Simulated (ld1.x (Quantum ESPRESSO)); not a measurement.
# Terbium: generating and testing a PAW potential

Do these settings give a usable potential? It is generated, then checked for transferability, scattering, ghosts and hardness.

The numbers are computed with ld1.x (Quantum ESPRESSO) 7.5 (PBE, scalar-relativistic, spin-unpolarised reference atom).

## 1. Settings

The settings as typed:

| Property | Result |
| --- | --- |
| element | terbium (Tb, Z = 65) |
| type | PAW |
| frozen core | [Kr] 4d10 |
| valence charge | 19 |
| reference configuration | 4f8 5s2 5p6 5d0 6s0 6p0 (charge +3) |
| partial waves | 5s (bound): rcut 1.65, rcutus 1.75 bohr; 6s (bound, empty): rcut 1.65, rcutus 1.75 bohr; 5p (bound): rcut 2.65, rcutus 3.00 bohr; 6p (bound, empty): rcut 2.65, rcutus 3.00 bohr; 5d (bound, empty): rcut 1.85, rcutus 2.60 bohr; 5d channel at 1.8 Ry: rcut 1.85, rcutus 2.60 bohr; 4f (bound): rcut 0.85, rcutus 1.15 bohr; 4f channel at -1.6 Ry: rcut 0.85, rcutus 1.15 bohr |
| local potential | all-electron potential smoothed inside 1.10 bohr (lloc = -1) |
| core correction | Bessel-smoothed model core inside 0.80 bohr |
| augmentation charge | BESSEL, radius 0.65 bohr |

## 2. Generation

Tb.in

```
 &input
   title='Tb', zed=65., rel=1, dft='PBE', iswitch=3,
   config='[Xe] 4f8 5d0 6s0 6p0',
   nld=4, rlderiv=3.25, eminld=-8.0, emaxld=5.0, deld=0.04
 /
 &inputp
   pseudotype=3, lpaw=.true., tm=.true., lloc=-1, rcloc=1.10,
   nlcc=.true., new_core_ps=.true., rcore=0.80,
   which_augfun='BESSEL', rmatch_augfun=0.65,
   file_pseudopw='Tb.UPF', file_wfcaegen='ae.wfc', file_wfcncgen='nc.wfc', file_beta='beta', file_chi='chi', file_wfcusgen='us.wfc'
 /
8
5S  1  0   2.00   0.00  1.65  1.75  0.0
6S  2  0   0.00   0.00  1.65  1.75  0.0
5P  2  1   6.00   0.00  2.65  3.00  0.0
6P  3  1   0.00   0.00  2.65  3.00  0.0
5D  3  2   0.00   0.00  1.85  2.60  0.0
5D  3  2   0.00   1.80  1.85  2.60  0.0
4F  4  3   8.00   0.00  0.85  1.15  0.0
4F  4  3   0.00  -1.60  0.85  1.15  0.0
 &test
   configts(1)='4f8 5s2 5p6 5d0 6s0 6p0'
 /
```

Command:

```bash
$ ld1.x < Tb.in > Tb.out
```

The output, Tb.out (without the banner and most projector matrices):

```text
     Program LD1 v.7.5
     --------------------------- All-electron run ----------------------------

     Tb
     scalar relativistic calculation

     atomic number is 65.00
     dft =PBE   lsd =0 sic =0 latt =0  beta=0.20 tr2=1.0E-14
     Exchange-correlation= PBE
                           (   1   4   3   4   0   0   0)
     mesh =1263 r(mesh) =  99.54529 a.u. xmin = -7.00 dx = 0.01250
     1 Ry =  13.60569312 eV, c = 137.03599908

     n l     nl                  e(Ry)          e(Ha)          e(eV)
     1 0     1S 1( 2.00)     -3814.1486     -1907.0743    -51894.1356
     2 0     2S 1( 2.00)      -634.2487      -317.1243     -8629.3927
     2 1     2P 1( 6.00)      -563.8012      -281.9006     -7670.9065
     3 0     3S 1( 2.00)      -142.5695       -71.2847     -1939.7564
     3 1     3P 1( 6.00)      -120.8486       -60.4243     -1644.2287
     4 0     4S 1( 2.00)       -30.1543       -15.0772      -410.2705
     4 1     4P 1( 6.00)       -22.9953       -11.4977      -312.8673
     3 2     3D 1(10.00)       -92.5635       -46.2818     -1259.3911
     5 0     5S 1( 2.00)        -5.6216        -2.8108       -76.4857
     5 1     5P 1( 6.00)        -3.8764        -1.9382       -52.7412
     4 2     4D 1(10.00)       -13.1706        -6.5853      -179.1945
     4 3     4F 1( 8.00)        -2.5153        -1.2577       -34.2226
     5 2     5D 1( 0.00)        -1.8213        -0.9107       -24.7804
     6 0     6S 1( 0.00)        -1.6772        -0.8386       -22.8188
     6 1     6P 1( 0.00)        -1.2713        -0.6357       -17.2975

     final scf error:  6.8E-15 reached in  35 iterations

     Etot =  -23414.730380 Ry,  -11707.365190 Ha, -318573.636101 eV

     Ekin =   25204.130470 Ry,   12602.065235 Ha,  342919.664612 eV
     Encl =  -57080.363384 Ry,  -28540.181692 Ha, -776617.907547 eV
     Eh   =    8971.250003 Ry,    4485.625002 Ha,  122060.074476 eV
     Exc  =    -509.747470 Ry,    -254.873735 Ha,   -6935.467641 eV

     normalization and overlap integrals

     s(1S/1S) =  1.000000  <r> =   0.0215  <r2> =    0.0006  r(max) =   0.0136
     s(2S/2S) =  1.000000  <r> =   0.0915  <r2> =    0.0099  r(max) =   0.0772
     s(2P/2P) =  1.000000  <r> =   0.0809  <r2> =    0.0080  r(max) =   0.0632
     s(3S/3S) =  1.000000  <r> =   0.2394  <r2> =    0.0655  r(max) =   0.2205
     s(3P/3P) =  1.000000  <r> =   0.2381  <r2> =    0.0657  r(max) =   0.2150
     s(4S/4S) =  1.000000  <r> =   0.5409  <r2> =    0.3302  r(max) =   0.5031
     s(4P/4P) =  1.000000  <r> =   0.5727  <r2> =    0.3731  r(max) =   0.5289
     s(3D/3D) =  1.000000  <r> =   0.2165  <r2> =    0.0551  r(max) =   0.1761
     s(5S/5S) =  1.000000  <r> =   1.2982  <r2> =    1.8918  r(max) =   1.1772
     s(5P/5P) =  1.000000  <r> =   1.5028  <r2> =    2.5514  r(max) =   1.3173
     s(4D/4D) =  1.000000  <r> =   0.6215  <r2> =    0.4481  r(max) =   0.5491
     s(4F/4F) =  1.000000  <r> =   0.8276  <r2> =    0.8867  r(max) =   0.5491
     s(5D/5D) =  1.000000  <r> =   2.1385  <r2> =    5.2550  r(max) =   1.7782
     s(6S/6S) =  1.000000  <r> =   3.0633  <r2> =   10.4338  r(max) =   2.8594
     s(6P/6P) =  1.000000  <r> =   3.6130  <r2> =   14.5535  r(max) =   3.3639

     ------------------------ End of All-electron run ------------------------

     --------------------- Generating PAW atomic setup --------------------

      Generating local potential from pseudized AE potential:
      Matching radius rcloc =   1.1000

      Local pseudo, rcloc= 1.106 Estimated cut-off energy=    19.65 Ry

      Computing core charge for nlcc:

       r > 0.81 : true rho core
      Core charge pseudized with two Bessel functions
      Integrated core pseudo-charge :  26.29
      Wfc-us  5S rcutus= 1.734  Estimated cut-off energy=    17.43 Ry
      Wfc-us  6S rcutus= 1.734  Estimated cut-off energy=    32.46 Ry
      Wfc-us  5P rcutus= 3.006  Estimated cut-off energy=     9.95 Ry
      Wfc-us  6P rcutus= 3.006  Estimated cut-off energy=     7.92 Ry
      Wfc-us  5D rcutus= 2.587  Estimated cut-off energy=    17.41 Ry
      Wfc-us  5D rcutus= 2.587  Estimated cut-off energy=    15.74 Ry
      Wfc-us  4F rcutus= 1.163  Estimated cut-off energy=   117.14 Ry
      Wfc-us  4F rcutus= 1.163  Estimated cut-off energy=   127.17 Ry

     Required augmentation: BESSEL   radius:    0.650000
     Suggested rho cutoff for augmentation: 361.26 Ry

     Estimated PAW energy = -725.056401 Ryd

     The PAW screened D coefficients
    23.51865    10.07479     0.00000     0.00000     0.00000     0.00000
     0.00000     0.00000
    10.07479     4.39850     0.00000     0.00000     0.00000     0.00000
     0.00000     0.00000
     0.00000     0.00000    -1.48616    -0.93811     0.00000     0.00000
     0.00000     0.00000
     0.00000     0.00000    -0.93811     0.18843     0.00000     0.00000
     0.00000     0.00000
     0.00000     0.00000     0.00000     0.00000     0.28319    -0.00948
     0.00000     0.00000
     0.00000     0.00000     0.00000     0.00000    -0.00948     0.38521
     0.00000     0.00000
     0.00000     0.00000     0.00000     0.00000     0.00000     0.00000
    -3.85607    -2.10397
     0.00000     0.00000     0.00000     0.00000     0.00000     0.00000
    -2.10397    -1.13701

     The PAW descreened D coefficients (US)
   -18.67861    -7.18057     0.00000     0.00000     0.00000     0.00000
     0.00000     0.00000
    -7.18057    -2.85205     0.00000     0.00000     0.00000     0.00000
     0.00000     0.00000
     0.00000     0.00000    32.80175    17.02912     0.00000     0.00000
     0.00000     0.00000
     0.00000     0.00000    17.02912     2.40417     0.00000     0.00000
     0.00000     0.00000
     0.00000     0.00000     0.00000     0.00000     4.69275     9.63241
     0.00000     0.00000
     0.00000     0.00000     0.00000     0.00000     9.63241     8.10047
     0.00000     0.00000
     0.00000     0.00000     0.00000     0.00000     0.00000     0.00000
    22.59611    13.52296
     0.00000     0.00000     0.00000     0.00000     0.00000     0.00000
    13.52296     8.14400

     ------------------- End of pseudopotential generation -------------------

     [... the all-electron block is printed once more ...]


     Computing logarithmic derivative in   3.26051
     Computing logarithmic derivative in   3.26051
     Computing the partial wave expansion
     R is outside the sphere for l=    0 j= 0.00
     R is outside the sphere for l=    0 j= 0.00
     R is outside the sphere for l=    1 j= 0.00
     R is outside the sphere for l=    1 j= 0.00
     R is outside the sphere for l=    2 j= 0.00
     R is outside the sphere for l=    2 j= 0.00
     R is outside the sphere for l=    3 j= 0.00
     R is outside the sphere for l=    3 j= 0.00

     ---------------------- Testing the pseudopotential ----------------------

     Tb
     scalar relativistic calculation

     atomic number is 65.00   valence charge is 19.00
     dft = SLA  PW   PBX  PBC   lsd =0 sic =0 latt =0  beta=0.20 tr2=1.0E-14
     mesh =1263 r(mesh) =  99.54529 xmin = -7.00 dx = 0.01250

     n l     nl             e AE (Ry)        e PS (Ry)    De AE-PS (Ry)
     4 3     4F   1( 8.00)       -2.51531       -2.51531        0.00000
     1 0     5S   1( 2.00)       -5.62160       -5.62160        0.00000
     2 1     5P   1( 6.00)       -3.87641       -3.87641        0.00000
     3 2     5D   1( 0.00)       -1.82132       -1.82133        0.00000
     2 0     6S   1( 0.00)       -1.67715       -1.67715       -0.00001
     3 1     6P   1( 0.00)       -1.27135       -1.27135        0.00000

     eps = 3.6E-15  iter = 18

     Etot =  -23414.730380 Ry,  -11707.365190 Ha, -318573.636101 eV
     Etotps =  -725.056386 Ry,    -362.528193 Ha,   -9864.894678 eV

     Ekin =     484.346197 Ry,     242.173098 Ha,    6589.865718 eV
     Encl =    -905.868056 Ry,    -452.934028 Ha,  -12324.962777 eV
     Ehrt =     206.212938 Ry,     103.106469 Ha,    2805.669954 eV
     Ecxc =    -509.747465 Ry,    -254.873732 Ha,   -6935.467574 eV
     (Ecc =     -99.258918 Ry,     -49.629459 Ha,   -1350.486378 eV)

     ---------------------- End of pseudopotential test ----------------------
```

Wall time 3.7 s (1 thread of Neoverse-V1, shared host). This counts the later configuration tests of the new file too.

All-electron and pseudo partial waves u(r) = r·R(r), from the program's wave files:

```
r (bohr)    6p AE    6p PS   4f AE   4f PS
   0.150  -0.1264  -0.0004  0.2303  0.0055
   0.300   0.0577  -0.0015  0.7693  0.0736
   0.450   0.2033  -0.0024  1.0628  0.2764
   0.600   0.0884  -0.0020  1.0983  0.5700
   0.750  -0.1036   0.0009  1.0086  0.7975
   0.900  -0.2547   0.0079  0.8801  0.8440
   1.050  -0.3312   0.0206  0.7507  0.7507
   1.200  -0.3373   0.0401  0.6335  0.6335
   1.350  -0.2896   0.0672  0.5316  0.5316
   1.500  -0.2059   0.1025  0.4445  0.4445
   1.650  -0.1019   0.1456  0.3709  0.3709
   1.800   0.0105   0.1957  0.3091  0.3091
   1.950   0.1224   0.2514  0.2573  0.2573
   2.100   0.2279   0.3108  0.2141  0.2141
   2.250   0.3232   0.3714  0.1780  0.1780
   2.400   0.4062   0.4307  0.1481  0.1481
   2.550   0.4758   0.4860  0.1231  0.1231
   2.700   0.5317   0.5347  0.1024  0.1024
   2.850   0.5743   0.5747  0.0851  0.0851
   3.000   0.6042   0.6043  0.0707  0.0707
   3.150   0.6225   0.6225  0.0587  0.0587
   3.300   0.6302   0.6302  0.0486  0.0486
   3.450   0.6290   0.6290  0.0402  0.0402
   3.600   0.6200   0.6200  0.0333  0.0333
   3.750   0.6047   0.6047  0.0275  0.0275
   3.900   0.5844   0.5844  0.0226  0.0226
```

(Part 1 of 2 ends here.)
